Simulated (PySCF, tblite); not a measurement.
**C₇H₁₄BN: geometry, infrared bands and NMR shifts**

What infrared bands and NMR shifts should C₇H₁₄BN (`C/N=C\B1CCCCC1`) show?

Programs: tblite 0.8.0 and PySCF 2.14.0, with density-fitted response routines of our own. Each step states its level of theory. These are calculated values for one molecule in the gas phase, unless marked as measured. Atoms are numbered from 0 throughout.

## (1) Starting geometry

23 atoms, charge 0, multiplicity 1; geometry from: force field or distance geometry start.

Bonds of the start (Å): C0–N1 1.44, N1–C2 1.29, C2–B3 1.60, B3–C4 1.61, C4–C5 1.53, C5–C6 1.54, C6–C7 1.54, C7–C8 1.54, C8–B3 1.59, C0–H9 1.12, C0–H10 1.10, C0–H11 1.11, C2–H12 1.08, C4–H13 1.10, C4–H14 1.11, C5–H15 1.13, C5–H16 1.11, C6–H17 1.11, C6–H18 1.12, C7–H19 1.11, C7–H20 1.11, C8–H21 1.10, C8–H22 1.10.

## (2) Geometry optimisation with GFN2-xTB

Job settings and geometry (Å):

```
{"job": {"kind": "relax", "xc": "GFN2-xTB", "basis": "xTB"}, "charge": 0, "multiplicity": 1}
C      3.181000     0.953200    -0.046100
N      3.039800    -0.478200    -0.092000
C      1.946700    -1.153400    -0.048100
B      0.480700    -0.525600     0.070200
C     -0.664300    -1.523500     0.609700
C     -1.920700    -0.745600     1.024700
C     -2.405700     0.203100    -0.084000
C     -1.327200     1.248500    -0.423500
C     -0.033300     0.593100    -0.937100
H      2.513100     1.391500     0.743300
H      4.220400     1.213600     0.195300
H      2.939300     1.379900    -1.040700
H      1.997600    -2.230900    -0.015000
H     -0.277200    -2.105900     1.464300
H     -0.926400    -2.222100    -0.210800
H     -1.702000    -0.158700     1.961100
H     -2.722100    -1.465200     1.273900
H     -2.673100    -0.391400    -0.987600
H     -3.322400     0.727000     0.275400
H     -1.725400     1.924000    -1.207000
H     -1.115600     1.869500     0.474200
H      0.712400     1.395500    -1.078200
H     -0.220500     0.128600    -1.911800
```

On the command line:

```bash
$ OMP_NUM_THREADS=1 python probes_run.py task.json out
```

One launch serves the whole session: the jobs run in the order shown.

The log of the run:

```text
step      E/eV     max force
  0    -713.66394    2.672
  1    -713.86488    1.332
  2    -713.96965    1.001
  3    -714.01322    0.506
  4    -714.02405    0.208
  5    -714.02783    0.180
  6    -714.03393    0.248
  7    -714.03818    0.224
  8    -714.04092    0.133
  9    -714.04292    0.137
 10    -714.04531    0.187
 11    -714.04816    0.177
 12    -714.05117    0.145
 13    -714.05345    0.097
 14    -714.05491    0.107
 15    -714.05618    0.109
 16    -714.05797    0.127
 17    -714.06073    0.159
 18    -714.06431    0.167
 19    -714.06786    0.159
 20    -714.07095    0.147
 21    -714.07392    0.131
 22    -714.07723    0.120
 23    -714.08076    0.134
 24    -714.08403    0.122
 25    -714.08707    0.119
 26    -714.09014    0.124
 27    -714.09311    0.151
 28    -714.09574    0.143
 29    -714.09834    0.124
 30    -714.10124    0.150
 31    -714.10350    0.184
 32    -714.10715    0.152
 33    -714.11054    0.137
 34    -714.11454    0.123
 35    -714.11847    0.176
 36    -714.12485    0.189
 37    -714.12970    0.152
 38    -714.13114    0.274
 39    -714.13594    0.118
 40    -714.13810    0.116
 41    -714.14277    0.130
 42    -714.14460    0.119
 43    -714.14674    0.127
 44    -714.14877    0.125
 45    -714.15159    0.128
 46    -714.15421    0.119
 47    -714.15611    0.091
 48    -714.15724    0.094
 49    -714.15864    0.081
 50    -714.16022    0.093
 51    -714.16202    0.071
 52    -714.16352    0.073
 53    -714.16544    0.083
 54    -714.16722    0.084
 55    -714.16882    0.088
 56    -714.17010    0.072
 57    -714.17084    0.117
 58    -714.17203    0.073
 59    -714.17297    0.063
 60    -714.17435    0.071
 61    -714.17532    0.073
 62    -714.17695    0.079
 63    -714.17834    0.096
 64    -714.17976    0.074
 65    -714.18069    0.069
 66    -714.18174    0.079
 67    -714.18298    0.087
 68    -714.18450    0.109
 69    -714.18631    0.110
 70    -714.18852    0.165
 71    -714.19134    0.134
 72    -714.19547    0.127
 73    -714.19829    0.110
 74    -714.20069    0.094
 75    -714.20314    0.108
 76    -714.20557    0.110
 77    -714.20712    0.103
 78    -714.20850    0.114
 79    -714.20969    0.082
 80    -714.21092    0.060
 81    -714.21166    0.083
 82    -714.21269    0.055
 83    -714.21335    0.063
 84    -714.21385    0.049
 85    -714.21427    0.037
 86    -714.21459    0.037
 87    -714.21479    0.031
 88    -714.21501    0.039
 89    -714.21528    0.041
 90    -714.21559    0.036
 91    -714.21585    0.030
 92    -714.21610    0.033
 93    -714.21640    0.037
 94    -714.21678    0.044
 95    -714.21715    0.047
 96    -714.21753    0.042
 97    -714.21795    0.040
 98    -714.21842    0.044
 99    -714.21885    0.043
100    -714.21927    0.046
101    -714.21971    0.047
102    -714.22023    0.042
103    -714.22072    0.038
104    -714.22113    0.027
105    -714.22136    0.024
106    -714.22149    0.023
107    -714.22156    0.020
108    -714.22162    0.022
109    -714.22169    0.024
110    -714.22177    0.021
111    -714.22184    0.022
112    -714.22190    0.022
113    -714.22196    0.019
114    -714.22204    0.022
115    -714.22214    0.024
116    -714.22224    0.018
117    -714.22232    0.015
118    -714.22238    0.015
119    -714.22244    0.014
120    -714.22250    0.013
121    -714.22255    0.013
122    -714.22258    0.011
123    -714.22261    0.009
```

The steps of the relaxation: (not every step is listed)

| step | energy from step 0 (eV) | largest force (eV/Å) |
| --- | --- | --- |
| 0 | 0.0000 | 2.6724 |
| 1 | -0.2009 | 1.3318 |
| 2 | -0.3057 | 1.0014 |
| 3 | -0.3493 | 0.5061 |
| 4 | -0.3601 | 0.2078 |
| 5 | -0.3639 | 0.1801 |
| 6 | -0.3700 | 0.2482 |
| 7 | -0.3742 | 0.2243 |
| 8 | -0.3770 | 0.1329 |
| 19 | -0.4039 | 0.1590 |
| 30 | -0.4373 | 0.1499 |
| 41 | -0.4788 | 0.1297 |
| 52 | -0.4996 | 0.0735 |
| 63 | -0.5144 | 0.0959 |
| 74 | -0.5367 | 0.0943 |
| 85 | -0.5503 | 0.0372 |
| 96 | -0.5536 | 0.0422 |
| 107 | -0.5576 | 0.0198 |
| 118 | -0.5584 | 0.0153 |
| 119 | -0.5585 | 0.0141 |
| 120 | -0.5586 | 0.0128 |
| 121 | -0.5586 | 0.0127 |
| 122 | -0.5586 | 0.0111 |
| 123 | -0.5587 | 0.0093 |

Distances of close pairs at the start and the end, largest changes first:

| bond | before (Å) | after (Å) | change (Å) |
| --- | --- | --- | --- |
| C5–H15 | 1.127 | 1.093 | -0.034 |
| B3–C4 | 1.612 | 1.579 | -0.033 |
| C2–B3 | 1.599 | 1.568 | -0.032 |
| C0–H9 | 1.123 | 1.099 | -0.024 |
| C6–H18 | 1.115 | 1.092 | -0.023 |
| N1–C2 | 1.286 | 1.264 | -0.022 |
| C6–H17 | 1.114 | 1.093 | -0.021 |
| C7–H20 | 1.112 | 1.093 | -0.019 |

The end geometry stands in the next job.

## (3) Vibrational analysis with GFN2-xTB

Job settings and geometry (Å):

```
{"job": {"kind": "ir", "xc": "GFN2-xTB", "basis": "xTB"}, "charge": 0, "multiplicity": 1}
C      3.075706     0.563240     0.581542
N      3.029019    -0.501986    -0.375921
C      1.907150    -0.920379    -0.780902
B      0.447365    -0.478382    -0.419228
C     -0.348802    -1.220723     0.724196
C     -1.595802    -0.476730     1.215542
C     -2.384423     0.118755     0.052306
C     -1.561609     1.178677    -0.675114
C     -0.311684     0.571362    -1.322124
H      2.083719     0.927794     0.883648
H      3.616850     0.207423     1.459441
H      3.650951     1.383755     0.150049
H      1.982256    -1.732716    -1.508865
H      0.277004    -1.489532     1.578794
H     -0.664763    -2.176116     0.288228
H     -1.291679     0.330632     1.886568
H     -2.234349    -1.155326     1.787147
H     -2.658827    -0.674958    -0.646955
H     -3.306665     0.567495     0.428492
H     -2.176581     1.667374    -1.435018
H     -1.258636     1.945037     0.042554
H      0.338255     1.371763    -1.684898
H     -0.619206     0.020526    -2.219403
```

The log of the run:

```text
mode    cm-1     km/mol
  1      40.3      0.03
  2      47.6      1.25
  3     130.6      0.10
  4     134.4      0.61
  5     166.0      5.37
  6     173.5      2.02
  7     301.3      0.91
  8     335.5      0.54
  9     364.3      1.14
 10     403.8      0.03
 11     461.1      5.39
 12     517.8      6.62
 13     551.5      6.16
 14     638.9      1.27
 15     713.1     20.22
 16     819.3     82.06
 17     821.6      1.36
 18     882.1      1.62
 19     884.8      3.36
 20     928.8      2.23
 21     963.1     16.20
 22     999.1     46.86
 23    1007.5     24.62
 24    1046.6      2.48
 25    1053.4      3.80
 26    1091.1      2.58
 27    1093.0      0.18
 28    1109.6     68.44
 29    1125.4      7.27
 30    1145.1     13.67
 31    1172.1     17.99
 32    1203.1      1.81
 33    1238.3      0.00
 34    1242.6      5.64
 35    1297.4      7.47
 36    1298.6     10.63
 37    1310.6     10.85
 38    1340.5      2.95
 39    1355.3      4.20
 40    1356.3      0.30
 41    1384.6      2.75
 42    1457.1     13.98
 43    1458.8      0.32
 44    1464.5      0.95
 45    1473.0     14.23
 46    1489.6      0.36
 47    1496.4      0.76
 48    1508.7      0.02
 49    1721.1     58.23
 50    2872.5     77.04
 51    2916.9      3.24
 52    2918.9      2.90
 53    2923.6     90.91
 54    2953.2     43.22
 55    2955.2     40.65
 56    2961.1     13.45
 57    2967.1     11.83
 58    2969.4     39.06
 59    2976.2     80.61
 60    2979.4    124.25
 61    2980.3    101.37
 62    2981.4     40.48
 63    2997.8     30.74
```

Which atoms move in the most intense modes:

| cm⁻¹ | km/mol | atoms |
| --- | --- | --- |
| 819 | 82.1 | B3 18 %, C8 12 %, C4 12 % |
| 1110 | 68.4 | B3 40 %, H18 12 % |
| 1721 | 58.2 | C2 51 %, N1 46 % |
| 2872 | 77.0 | H9 93 % |
| 2924 | 90.9 | H12 74 %, H14 11 % |
| 2976 | 80.6 | H15 24 %, H13 23 %, H20 13 %, H16 13 % |
| 2979 | 124.2 | H17 47 %, H18 26 %, H20 11 % |
| 2980 | 101.4 | H18 29 %, H20 28 %, H19 13 %, H15 13 % |

## (4) NMR shieldings: PBE0/pcSseg-1

Same as in step 3 but for these lines:

```diff
@@ -1,2 +1,2 @@
-{"job": {"kind": "ir", "xc": "GFN2-xTB", "basis": "xTB"}, "charge": 0, "multiplicity": 1}
+{"job": {"kind": "nmr", "xc": "PBE0", "basis": "pcSseg-1"}, "charge": 0, "multiplicity": 1}
 C      3.075706     0.563240     0.581542
```

With the program's defaults for keys left out, this is: GIAO PBE0/pcSseg-1 NMR shielding, non-relativistic, gas phase.

The log of the run:

```text
coarse grid: 18432 points
cycle   1  E = -354.1560545831  dE =  9.928e-01  |g| = 4.951e-01  |ddm| = 4.156e+00
cycle   2  E = -354.1381971947  dE =  1.786e-02  |g| = 5.849e-01  |ddm| = 1.046e+00
cycle   3  E = -354.2220333032  dE = -8.384e-02  |g| = 1.008e-01  |ddm| = 5.610e-01
cycle   4  E = -354.2236596190  dE = -1.626e-03  |g| = 5.250e-02  |ddm| = 9.675e-02
cycle   5  E = -354.2242510293  dE = -5.914e-04  |g| = 1.134e-02  |ddm| = 4.719e-02
cycle   6  E = -354.2242796642  dE = -2.863e-05  |g| = 3.163e-03  |ddm| = 1.398e-02
cycle   7  E = -354.2242821374  dE = -2.473e-06  |g| = 3.603e-04  |ddm| = 3.321e-03
final grid: 175864 points
cycle   8  E = -354.2749713915  dE = -5.535e-05  |g| = 9.477e-03  |ddm| = 3.537e-02
cycle   9  E = -354.2749638861  dE =  7.505e-06  |g| = 1.106e-02  |ddm| = 1.820e-02
cycle  10  E = -354.2749944445  dE = -3.056e-05  |g| = 1.169e-03  |ddm| = 9.814e-03
cycle  11  E = -354.2749947251  dE = -2.806e-07  |g| = 4.527e-04  |ddm| = 1.173e-03
cycle  12  E = -354.2749947653  dE = -4.024e-08  |g| = 1.354e-04  |ddm| = 3.960e-04
cycle  13  E = -354.2749947695  dE = -4.221e-09  |g| = 3.127e-05  |ddm| = 1.512e-04
cycle  14  E = -354.2749947697  dE = -2.342e-10  |g| = 3.182e-06  |ddm| = 3.095e-05
converged SCF energy = -354.2749947697

GIAO shielding tensors (ppm)
atom      isotropic    diamagn.    paramagn.     s11        s22        s33       span
  0 C      134.127     251.612    -117.485    109.600    120.164    172.617     63.017
  1 N     -145.826     323.455    -469.280   -574.629   -121.798    258.950    833.578
  2 C       -2.370     259.318    -261.688   -123.396     13.545    102.741    226.137
  3 B        7.430     188.188    -180.758    -57.675    -41.249    121.215    178.890
  4 C      157.880     252.590     -94.710    137.752    157.117    178.771     41.020
  5 C      159.791     246.167     -86.376    148.188    158.441    172.744     24.555
  6 C      155.860     248.022     -92.163    151.264    156.011    160.304      9.040
  7 C      159.832     246.146     -86.315    148.233    158.470    172.792     24.558
  8 C      157.948     252.622     -94.675    137.805    157.099    178.938     41.133
  9 H       29.078      33.989      -4.911     25.998     29.582     31.653      5.656
 10 H       27.630      29.592      -1.962     25.854     26.294     30.743      4.889
 11 H       27.620      29.589      -1.969     25.857     26.282     30.721      4.864
 12 H       23.369      29.278      -5.909     20.263     24.304     25.542      5.279
 13 H       29.705      32.099      -2.394     25.577     28.276     35.260      9.683
 14 H       30.623      31.244      -0.621     26.221     29.267     36.382     10.161
 15 H       30.316      31.132      -0.816     26.674     28.856     35.418      8.744
 16 H       29.718      29.545       0.173     24.487     28.244     36.422     11.935
 17 H       30.492      30.855      -0.363     26.789     29.025     35.662      8.873
 18 H       29.823      29.037       0.786     24.966     28.069     36.433     11.467
 19 H       29.725      29.533       0.192     24.494     28.248     36.433     11.940
 20 H       30.324      31.129      -0.805     26.687     28.854     35.430      8.743
 21 H       29.709      32.064      -2.355     25.577     28.294     35.257      9.681
 22 H       30.615      31.223      -0.607     26.202     29.255     36.390     10.188
```

Wall time 90 s (1 thread of Arm Neoverse N1, shared host); peak memory 1.1 GiB.

The references, computed at this level on geometries of the same kind, shield at (ppm): 1H TMS 31.72, 13C TMS 186.9, 15N NH3 267.7, 11B BF3·OEt2 100.1. Their shielding less the atom's gives the shift. The references are single molecules in the gas phase, so shifts against H2O, NH3, PH3, H3PO4 or CFCl3 are not on the usual liquid scales and can be off by tens of ppm. Atoms listed in one row are averaged.

| atoms | environment | σ (ppm) | δ (ppm) | δ scaled to CDCl3 |
| --- | --- | --- | --- | --- |
| C2 | C=N carbon | -2.4 | 189.3 | 182.8 |
| C0 | methyl carbon bonded to N | 134.1 | 52.8 | 49.6 |
| C6 | sp3 CH2 in a ring | 155.9 | 31.1 | 28.4 |
| C4, C8 | sp3 CH2 bonded to B | 157.9 | 29.0 | 26.4 |
| C5, C7 | sp3 CH2 in a ring | 159.8 | 27.1 | 24.5 |
| H12 | hydrogen on a C=N carbon | 23.37 | 8.35 | 7.98 |
| H9, H10, H11 | hydrogen on a methyl carbon bonded to N | 28.11 | 3.61 | 3.51 |
| H15, H16, H19, H20 | hydrogen on an sp3 CH2 in a ring | 30.02 | 1.70 | 1.70 |
| H17, H18 | hydrogen on an sp3 CH2 in a ring | 30.16 | 1.56 | 1.58 |
| H13, H14, H21, H22 | hydrogen on an sp3 CH2 bonded to B | 30.16 | 1.55 | 1.57 |
| N1 | imine nitrogen | -145.8 | 413.6 | – |
| B3 | boron bonded to 3 C, in a 6-membered ring | 7.4 | 92.6 | – |

The scaled column applies a straight-line fit of computed shieldings to shifts measured in CDCl3 (root-mean-square error 0.16 ppm for H, 1.9 ppm for C).

Charges from the same density, by scheme (e):

| atoms | Mulliken | IAO | Hirshfeld | ESP fit |
| --- | --- | --- | --- | --- |
| C0 | -0.12 | -0.30 | -0.07 | -0.08 |
| N1 | -0.42 | -0.26 | -0.16 | -0.46 |
| C2 | -0.13 | -0.11 | -0.03 | 0.03 |
| B3 | 0.51 | 0.28 | 0.20 | 0.52 |
| C4, C8 | -0.45 | -0.40 | -0.14 | -0.29 |
| C5, C7 | -0.20 | -0.25 | -0.07 | 0.06 |
| C6 | -0.23 | -0.26 | -0.07 | -0.03 |

Mayer bond orders: C0–N1 0.99, N1–C2 1.95, C2–B3 0.98, B3–C4 1.00, C4–C5 1.04, C5–C6 1.04, C6–C7 1.04, C7–C8 1.04, C8–B3 1.00.

Ring of atoms B3, C4, C5, C6, C7, C8: NICS(0) 1.4, NICS(1) -1.3, NICS(1)zz 2.9 ppm (means of both faces).

## (5) What came out

```
                                                               quantity                              value
                              strongest single infrared mode (GFN2-xTB)              2979 cm⁻¹, 124 km/mol
                                           zero-point energy (GFN2-xTB)                     125.2 kcal/mol
13C shifts against TMS (PBE0/pcSseg-1, means over atoms taken as alike)  189.3, 52.8, 31.1, 29.0, 27.1 ppm
 1H shifts against TMS (PBE0/pcSseg-1, means over atoms taken as alike)   8.35, 3.61, 1.70, 1.56, 1.55 ppm
                                 15N shifts against NH3 (PBE0/pcSseg-1)                          413.6 ppm
                            11B shifts against BF3·OEt2 (PBE0/pcSseg-1)                           92.6 ppm
```

What this shows: Relaxing lowered the energy by 0.559 eV in 123 steps; the close pair that moved most is C5–H15, from 1.127 to 1.093 Å. All 63 modes are real, so the xTB geometry is a minimum. GFN2-xTB is a fitted tight-binding method: band positions and strengths are rough. Its intensities can rank the bands wrongly. At PBE0/pcSseg-1: The widest tensor belongs to N1: span 834 ppm, with a paramagnetic part of -469 ppm.
